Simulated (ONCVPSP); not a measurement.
# Cl: generating and testing an ONCV potential

Do these settings give a usable potential? It is generated, then checked for transferability, scattering, ghosts and hardness.

Program: ONCVPSP 4.0.1.1 (patched build). Reference atom: PBE, scalar-relativistic, spherical and spin-unpolarised. All values are calculated.

**1. The design**

Typed settings, in words:

```json
{
  "element": "chlorine (Cl, Z = 17)",
  "type": "optimised norm-conserving Vanderbilt (ONCV)",
  "frozen core": "[Ne]",
  "valence charge": "7",
  "reference configuration": "3s2 3p5",
  "partial waves": "3s: rc 1.05 bohr, ncon 5, nbas 9, qcut 5.7 1/bohr, 2 projectors, debl 1.1 Ha; 3p: rc 1.60 bohr, ncon 4, nbas 7, qcut 4.5 1/bohr, 2 projectors, debl 1.9 Ha; d scattering state at 0.11 Ha: rc 1.55 bohr, ncon 4, nbas 7, qcut 5.7 1/bohr, 2 projectors, debl 1.2 Ha",
  "local potential": "polynomial inside 0.85 bohr (lpopt 5, dvloc0 6 Ha)",
  "core correction": "Teter function, fcfact 4.75, rcfact 1.35"
}
```

The nodes and maxima of the atom's own shells, from an earlier all-electron run, set the scale for the radii.

All-electron outer shells of the reference configuration (PBE, scalar-relativistic, ld1.x):

| shell | level (eV) | outermost node (bohr) | outermost maximum (bohr) |
| --- | --- | --- | --- |
| 2s | -252.70 | 0.12 | 0.36 |
| 2p | -191.63 | – | 0.30 |
| 3s | -20.69 | 0.55 | 1.29 |
| 3p | -8.59 | 0.53 | 1.43 |

**2. Generation**

The input, Cl.dat:

```
# ATOM AND REFERENCE CONFIGURATION
# atsym  z   nc   nv     iexc    psfile
  Cl 17.00    3    2        4      upf
#
#   n    l    f
    1    0    2.00
    2    0    2.00
    2    1    6.00
    3    0    2.00
    3    1    5.00
#
# PSEUDOPOTENTIAL AND OPTIMIZATION
# lmax
    2
#
#   l,   rc,      ep,       ncon, nbas, qcut
    0    1.05    0.00    5    9    5.70
    1    1.60    0.00    4    7    4.50
    2    1.55    0.11    4    7    5.70
#
# LOCAL POTENTIAL
# lloc, lpopt,  rc(5),   dvloc0
    4    5    0.85    6.00
#
# VANDERBILT-KLEINMAN-BYLANDER PROJECTORs
# l, nproj, debl
    0    2    1.10
    1    2    1.90
    2    2    1.20
#
# MODEL CORE CHARGE
# icmod, fcfact, rcfact
    3    4.75    1.35
#
# LOG DERIVATIVE ANALYSIS
# epsh1, epsh2, depsh
   -2.00    5.00    0.02
#
# OUTPUT GRID
# rlmax, drl
    6.00    0.01
#
# TEST CONFIGURATIONS
# ncnf
    4
# nvcnf
#   n    l    f
    2
    3    0    2.00
    3    1    4.00
#
    2
    3    0    2.00
    3    1    3.00
#
    2
    3    0    2.00
    3    1    2.00
#
    2
    3    0    2.00
    3    1    1.00
#
```

Command:

```
$ oncvpsp.x < Cl.dat > Cl.out
```

Output in Cl.out (without the consistency checks and plot data):

```text
ONCVPSP  (Optimized Norm-Conservinng Vanderbilt PSeudopotential)
scalar-relativistic version 4.0.1.1, modified

#   n    l    f        energy (Ha)
    1    0    2.00    -1.0110868E+02
    2    0    2.00    -9.2864454E+00
    2    1    6.00    -7.0422518E+00
    3    0    2.00    -7.6041725E-01
    3    1    5.00    -3.1586689E-01

Reference configufation results
  iterations    23
  all-electron total energy (Ha)   -4.61433302D+02

Begin loop to  construct optimized pseudo wave functions
and semi-local pseudopoentials for all angular momenta

   Wellstate for l =  0  n =  4
     eigenvalue =   0.3396
     asymptotic potential =   0.8396
     half-point radius =  4.4600

Calculating optimized projector #   1

 for l=   0

    Fraction of norm inside rc  0.194371
    Optimizing pswf for qcut=   5.68 a_B^-1,  ecut=  16.15 Ha
    Residual kinetic energy error=  1.45D-02 Ha

    Energy error per electron        Cutoff
         Ha          eV             Ha
         0.01000     0.27211       42.94
         0.00100     0.02721      183.45
         0.00010     0.00272      212.63
         0.00001     0.00027      236.31

Calculating optimized projector #   2

 for l=   0

    Fraction of norm inside rc  0.049185
    Optimizing pswf for qcut=   5.68 a_B^-1,  ecut=  16.15 Ha
    Residual kinetic energy error=  1.29D-03 Ha

    Energy error per electron        Cutoff
         Ha          eV             Ha
         0.01000     0.27211        9.69
         0.00100     0.02721       41.68
         0.00010     0.00272      245.77
         0.00001     0.00027      280.86

   Wellstate for l =  1  n =  5
     eigenvalue =   1.5841
     asymptotic potential =   2.0841
     half-point radius =  4.3143

Calculating optimized projector #   1

 for l=   1

    Fraction of norm inside rc  0.442175
    Optimizing pswf for qcut=   4.50 a_B^-1,  ecut=  10.11 Ha
    Residual kinetic energy error=  2.50D-04 Ha

    Energy error per electron        Cutoff
         Ha          eV             Ha
         0.01000     0.27211        5.26
         0.00100     0.02721        7.38
         0.00010     0.00272       26.82
         0.00001     0.00027       54.37

Calculating optimized projector #   2

 for l=   1

    Fraction of norm inside rc  0.095876
    Optimizing pswf for qcut=   4.50 a_B^-1,  ecut=  10.11 Ha
    Residual kinetic energy error=  2.10D-04 Ha

    Energy error per electron        Cutoff
         Ha          eV             Ha
         0.01000     0.27211        5.91
         0.00100     0.02721        8.10
         0.00010     0.00272       15.59
         0.00001     0.00027       40.88

   Wellstate for l =  2  n =  3
     eigenvalue =   0.1100
     asymptotic potential =   0.6100
     half-point radius = 14.4951

   Wellstate for l =  2  n =  4
     eigenvalue =   1.3100
     asymptotic potential =   1.8100
     half-point radius =  3.5173

Calculating optimized projector #   1

 for l=   2

    Fraction of norm inside rc  0.022129
    Optimizing pswf for qcut=   5.71 a_B^-1,  ecut=  16.31 Ha
    Residual kinetic energy error=  3.55D-04 Ha

    Energy error per electron        Cutoff
         Ha          eV             Ha
         0.01000     0.27211        6.29
         0.00100     0.02721       13.31
         0.00010     0.00272       31.39
         0.00001     0.00027       66.36

Calculating optimized projector #   2

 for l=   2

    Fraction of norm inside rc  0.253463
    Optimizing pswf for qcut=   5.71 a_B^-1,  ecut=  16.31 Ha
    Residual kinetic energy error=  1.67D-02 Ha

    Energy error per electron        Cutoff
         Ha          eV             Ha
         0.01000     0.27211       17.61
         0.00100     0.02721       30.08
         0.00010     0.00272       60.61
         0.00001     0.00027       96.20

Construct Vanderbilt / Kleinmman-Bylander projectors

B matrix Hermiticity error, ll=   0
   1   2    5.1935E-05

  Orthonormal projector coefficients -8.9169E+01  7.6319E+00

B matrix Hermiticity error, ll=   1
   1   2   -9.6015E-05

  Orthonormal projector coefficients  4.7816E+00  7.0138E-01

B matrix Hermiticity error, ll=   2
   1   2    1.4038E-05

  Orthonormal projector coefficients -8.8632E+00 -2.0832E+00

Model core correction analysis
  based on d2Exc/dn_idn_j

d2excae - all-electron derivatives

   -3.535949D-02   -2.919261D-02
   -2.919331D-02   -2.694469D-02

d2excps - pseudofunction derivatives with no core correction

   -3.718167D-02   -3.050488D-02
   -3.050603D-02   -2.790141D-02

rms 2nd derivative error    1.385725E-03

rmatch, rhocmatch    0.8296    2.9591

Teter function model core charge with specified parameters

d2excps - pseudofunction derivatives with core correction

   -3.456481D-02   -2.885169D-02
   -2.885274D-02   -2.679951D-02

rms 2nd derivative error    4.703213E-04

Pseudoatom total energy  -14.990396

Diagnostic tests using Vanderbilt-Kleinman-Bylander pseudopotentials
  1 or more projectors used as specified by nproj input data

   l    rcore       rmatch      e in        delta e   norm test  slope test

   0   1.0538560   1.0858534  -0.7604173   0.0000016   1.0000589   1.0000394
   0   1.0538560   1.0858534   0.3395828   0.0000363   1.0002064   1.0002064

   1   1.6019167   1.6505544  -0.3158669  -0.0000024   1.0000359   1.0000552
   1   1.6019167   1.6505544   1.5841331   0.0000010   1.0001825   1.0001825

   2   1.5547123   1.6019167   0.1100000   0.0000065   1.0000516   1.0000516
   2   1.5547123   1.6019167   1.3100000   0.0000047   1.0001192   1.0001192

 Testing for bound ghosts
   n   l    E NL Schr. Eq   E Basis Diag.   E Cutoff

       0                       -8.101593    311.49  WARNING - GHOST(-)
   1   0       -0.760416       -0.715760    311.49

   2   1       -0.315869       -0.308380     86.21

 Testing for highly-localized positive-energy ghosts
       l    <radius>/rc     E Basis Diag.   E Cutoff

       0        0.236530      126.455114    311.49  WARNING - GHOST(+)

Test configuration 0

   n   l     f        eae           eps        diff
   1   0  2.0000 -101.10868280
   2   0  2.0000   -9.28644538
   2   1  6.0000   -7.04225176
   3   0  2.0000   -0.76041725   -0.76041561    1.65D-06
   3   1  5.0000   -0.31586689   -0.31586933   -2.44D-06

    Total energies and differences
      AE_ref= -4.61433302D+02  AE_tst= -4.61433302D+02  dif=  0.00D+00
      PS_ref= -1.49903955D+01  PS_tst= -1.49903955D+01  dif=  2.13D-14
      PSP excitation error= -2.13D-14

Test configuration 1

   n   l     f        eae           eps        diff
   1   0  2.0000 -101.58997250
   2   0  2.0000   -9.75782389
   2   1  6.0000   -7.51474620
   3   0  2.0000   -1.17943899   -1.17933676    1.02D-04
   3   1  4.0000   -0.71388463   -0.71375722    1.27D-04

    Total energies and differences
      AE_ref= -4.61433302D+02  AE_tst= -4.60923400D+02  dif=  5.10D-01
      PS_ref= -1.49903955D+01  PS_tst= -1.44804939D+01  dif=  5.10D-01
      PSP excitation error=  1.27D-06

Test configuration 2

   n   l     f        eae           eps        diff
   1   0  2.0000 -102.16287788
   2   0  2.0000  -10.31132582
   2   1  6.0000   -8.07035097
   3   0  2.0000   -1.65066312   -1.65023007    4.33D-04
   3   1  3.0000   -1.16439521   -1.16384664    5.49D-04

    Total energies and differences
      AE_ref= -4.61433302D+02  AE_tst= -4.59988241D+02  dif=  1.45D+00
      PS_ref= -1.49903955D+01  PS_tst= -1.35455705D+01  dif=  1.44D+00
      PSP excitation error=  2.37D-04

Test configuration 3

   n   l     f        eae           eps        diff
   1   0  2.0000 -102.81896836
   2   0  2.0000  -10.93703232
   2   1  6.0000   -8.69929363
   3   0  2.0000   -2.16371979   -2.16258130    1.14D-03
   3   1  2.0000   -1.65791535   -1.65649586    1.42D-03

    Total energies and differences
      AE_ref= -4.61433302D+02  AE_tst= -4.58580469D+02  dif=  2.85D+00
      PS_ref= -1.49903955D+01  PS_tst= -1.21386398D+01  dif=  2.85D+00
      PSP excitation error=  1.08D-03

Test configuration 4

   n   l     f        eae           eps        diff
   1   0  2.0000 -103.55345251
   2   0  2.0000  -11.62888412
   2   1  6.0000   -9.39564964
   3   0  2.0000   -2.71129017   -2.70890543    2.38D-03
   3   1  1.0000   -2.18760453   -2.18473271    2.87D-03

    Total energies and differences
      AE_ref= -4.61433302D+02  AE_tst= -4.56660580D+02  dif=  4.77D+00
      PS_ref= -1.49903955D+01  PS_tst= -1.02207148D+01  dif=  4.77D+00
      PSP excitation error=  3.04D-03
```

Run time: 5.3 s. Hardware: 1 thread of Neoverse-N1, shared host.

All-electron and pseudo partial waves u(r) = r·R(r), from the program's wave files:

| r (bohr) | 3p AE | 3p PS |
| --- | --- | --- |
| 0.080 | -0.1456 | 0.0067 |
| 0.160 | -0.3056 | 0.0265 |
| 0.240 | -0.3601 | 0.0591 |
| 0.320 | -0.3195 | 0.1033 |
| 0.400 | -0.2185 | 0.1574 |
| 0.480 | -0.0870 | 0.2191 |
| 0.560 | 0.0542 | 0.2855 |
| 0.640 | 0.1915 | 0.3539 |
| 0.720 | 0.3174 | 0.4220 |
| 0.800 | 0.4278 | 0.4879 |
| 0.880 | 0.5218 | 0.5503 |
| 0.960 | 0.5993 | 0.6077 |
| 1.040 | 0.6608 | 0.6587 |
| 1.120 | 0.7075 | 0.7019 |
| 1.200 | 0.7407 | 0.7356 |
| 1.280 | 0.7622 | 0.7591 |
| 1.360 | 0.7736 | 0.7722 |
| 1.440 | 0.7764 | 0.7761 |
| 1.520 | 0.7722 | 0.7722 |
| 1.600 | 0.7623 | 0.7622 |
| 1.680 | 0.7478 | 0.7477 |
| 1.760 | 0.7296 | 0.7296 |
| 1.840 | 0.7087 | 0.7087 |
| 1.920 | 0.6858 | 0.6858 |
| 2.000 | 0.6615 | 0.6614 |
| 2.080 | 0.6362 | 0.6361 |

Densities times 4π (e/bohr³); a dash where the program caps the true core:

| r (bohr) | pseudo valence | true core | model core |
| --- | --- | --- | --- |
| 0.080 | 0.2973 | – | 13.83 |
| 0.240 | 0.7869 | – | 12.15 |
| 0.400 | 1.335 | – | 9.343 |
| 0.560 | 2.118 | – | 6.246 |
| 0.720 | 2.605 | 7.659 | 3.586 |
| 0.880 | 3.056 | 1.91 | 1.734 |
| 1.040 | 3.22 | 0.4746 | 0.6832 |
| 1.200 | 2.953 | 0.1182 | 0.2069 |
| 1.360 | 2.452 | 0.02958 | 0.04255 |
| 1.520 | 1.9 | 0.007453 | 0.004124 |
| 1.680 | 1.413 | 0.001892 | 2.122e-07 |
| 1.840 | 1.027 | 0.000485 | 0.000291 |
| 2.000 | 0.7349 | 0.0001254 | 0.0001602 |

**3. The configuration tests of the same run**

Energies count from the reference configuration 3s2 3p5; the error is all-electron less pseudo.

```csv
valence configuration,charge,ΔE all-electron (eV),error AE − PS (meV)
3s2 3p4,+1,13.875,0.0
3s2 3p3,+2,39.322,+6.4
3s2 3p2,+3,77.630,+29
3s2 3p1,+4,129.872,+83
```

**4. Scattering by logarithmic derivatives**

Taken from the files of the generation run. The phase is arctan(r·R′/R) of the radial function R, unwrapped, with energies in Ha. A pole is an energy at which the radial function vanishes at the test radius. The pseudo phase is shifted by a multiple of π to meet the all-electron one at the reference energy. Levels narrower than the energy grid can be missing from the poles. The last column is the largest difference on the grid between −0.5 and +0.5 Ha.

| channel | radius (bohr) | reference (Ha) | poles AE | poles PS | window around the reference with phases within 0.05 rad (Ha) | largest difference near zero (rad) |
| --- | --- | --- | --- | --- | --- | --- |
| s | 1.07 | -0.76 | none | none | the whole range | 0.000 |
| p | 1.62 | -0.32 | 1.61 | 1.61 | below 4.5 | 0.000 |
| d | 1.57 | 0.11 | 2.33 | 2.33 | below 4.4 | 0.000 |

Phases (rad) along the scan:

| E (Ha) | s AE | s PS | p AE | p PS |
| --- | --- | --- | --- | --- |
| -1.98 | 0.453 | 0.454 | 0.914 | 0.914 |
| -1.62 | 0.281 | 0.281 | 0.725 | 0.725 |
| -1.26 | 0.080 | 0.080 | 0.391 | 0.391 |
| -0.90 | -0.137 | -0.137 | -0.147 | -0.148 |
| -0.54 | -0.351 | -0.351 | -0.698 | -0.698 |
| -0.18 | -0.547 | -0.547 | -1.047 | -1.047 |
| 0.18 | -0.713 | -0.713 | -1.246 | -1.247 |
| 0.54 | -0.850 | -0.850 | -1.370 | -1.370 |
| 0.90 | -0.962 | -0.961 | -1.455 | -1.455 |
| 1.26 | -1.051 | -1.051 | -1.520 | -1.520 |
| 1.62 | -1.125 | -1.125 | -1.573 | -1.573 |
| 1.98 | -1.186 | -1.185 | -1.620 | -1.620 |
| 2.34 | -1.236 | -1.236 | -1.665 | -1.666 |
| 2.70 | -1.279 | -1.279 | -1.713 | -1.714 |
| 3.06 | -1.316 | -1.316 | -1.768 | -1.769 |
| 3.42 | -1.348 | -1.348 | -1.837 | -1.839 |
| 3.78 | -1.377 | -1.376 | -1.931 | -1.938 |
| 4.14 | -1.401 | -1.401 | -2.080 | -2.097 |
| 4.50 | -1.424 | -1.423 | -2.346 | -2.397 |
| 4.86 | -1.444 | -1.443 | -2.858 | -2.986 |

**5. Plane-wave cutoff and ghosts**

Read off the output, the cutoffs (Ha) at which the residual kinetic energy of the hardest occupied pseudo-wave falls to 1 and 0.1 mHa per electron: 183 Ha and 213 Ha.

The program's own ghost test: GHOST(-) flagged for s at -220.5 eV; GHOST(+) flagged for s at 3441.0 eV.

Cutoff (Ha) at which the first wave of each channel reaches a given error (Ha per electron):

| error | s | p | d |
| --- | --- | --- | --- |
| 1.0e-02 | 42.9 | 5.3 | 6.3 |
| 3.2e-03 | 153.5 | 6.3 | 10.0 |
| 1.0e-03 | 183.5 | 7.4 | 13.3 |
| 3.2e-04 | 200.7 | 9.4 | 16.8 |
| 1.0e-04 | 212.6 | 26.8 | 31.4 |
| 3.2e-05 | 223.9 | 48.1 | 58.2 |
| 1.0e-05 | 236.3 | 54.4 | 66.4 |

**6. Summary of results**

| quantity | value |
| --- | --- |
| cutoffs for 1 and 0.1 mHa per electron, occupied waves | 183 Ha and 213 Ha |
| bound ghosts | s at -220.46 eV |
| GHOST(+) flags | s at 3441 eV |
| largest test error (AE − PS) | +83 meV, for 3s2 3p1 |
| largest phase difference near zero energy, channels read | 0.000 rad |
| rms error of d²Exc/dn², without and with the model core | 1.39 and 0.47 mHa |

In words: It has a bound ghost (s), a state that the atom doesn't have, and that rules the file out. The worst unpolarised test, 3s2 3p1, is off by 83 meV on 129.9 eV; by total energies transferability rates as fair. That test lies far up in energy; among those under 40 eV, nearer to bonding, the largest error is 6.4 meV. It counts as very hard, with 183 Ha needed at the looser tolerance. At the looser tolerance the 3s wave is the slowest; 3p needs 7 Ha. Near zero energy the phases of the channels with partial waves agree within 0.001 rad. The program also flags highly localised states, GHOST(+) (s).
